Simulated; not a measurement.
**H-BN monolayer BAs, cell of 2 atoms**

Wanted: energy, pressure and frontier levels of the defect-free cell (PBEsol, HSE06 and r²SCAN).

Program: an electronic-structure code, PAW, plane waves. These are calculated values, not measurements.

## (1) The system as built

2 atoms (1 B, 1 As); a = 3.362 Å, b = 3.362 Å, c = 15.000 Å, α = 90.00°, β = 90.00°, γ = 120.00°.

Plan of the steps: (2) PBEsol single point at a 9×9×1 mesh, on 7 threads of Arm Neoverse-V2; (3) HSE06 single point at a 9×9×1 mesh, on 7 threads of Arm Neoverse-V2; (4) r²SCAN single point at a 9×9×1 mesh, on 7 threads of Arm Neoverse-V2.

Coordinates:

```
CELL_PARAMETERS angstrom
3.36201 0.00000 0.00000
-1.68101 2.91159 0.00000
0.00000 0.00000 15.00000
ATOMIC_POSITIONS crystal
B 0.33333 0.66667 0.50000
As 0.66667 0.33333 0.50000
```

## (2) PBEsol single point

Input file in.yaml:

```yaml
crystal:
  lattice:
    - [3.362010, 0.000000, 0.000000]
    - [-1.681005, 2.911586, 0.000000]
    - [0.000000, 0.000000, 15.000000]
  atoms:
    - { symbol: B, position: [0.333333, 0.666667, 0.500000] }
    - { symbol: As, position: [0.666667, 0.333333, 0.500000] }
kpoints:
  mp_grid: { grid: [9, 9, 1] }
  band_path: { path: [VBM, CBM], npoints: 2 }
hamiltonian:
  xc: pbesol
scf:
  occupations: { method: fermi_dirac, width: 0.01 }
output:
  forces: true
  eigenvalues: true
  stress: true
  populations: true
```

Launch:

```bash
$ dft run in.yaml --threads 7 --pin off --max-ram 13300MiB --runs-dir r --events-out ev --progress --plain
```

## (3) HSE06 on the same atoms

Changes to in.yaml since step 2:

```diff
@@ -12,3 +12,3 @@
 hamiltonian:
-  xc: pbesol
+  xc: hse06
 scf:
@@ -18,3 +18,2 @@
   eigenvalues: true
-  stress: true
   populations: true
```

## (4) r²SCAN single point

Changes to in.yaml since step 3:

```diff
@@ -12,3 +12,3 @@
 hamiltonian:
-  xc: hse06
+  xc: r2scan
 scf:
```

What does the calculation give? Wanted: for each run, top filled to lowest empty; gap over the zone; energy; pressure.

**Answer**, as computed:

```
 level                   time  top filled to lowest empty (eV)  gap over the zone (eV)  energy (eV/atom)  pressure (GPa)
PBEsol    1 s (7 CPU threads)                             0.74                    0.74        -2482.4108            0.01
 HSE06   53 s (7 CPU threads)                             1.14                    1.14        -2506.3041               -
r²SCAN  1.8 s (7 CPU threads)                             0.98                    0.98        -2510.2505               -
```

**What this shows.** At the same k points, PBEsol gives a spacing 0.40 eV smaller and r²SCAN gives a spacing 0.17 eV smaller than the 1.14 eV of HSE06. Spin–orbit coupling is left out, which matters for the band edges of the heavier elements here.
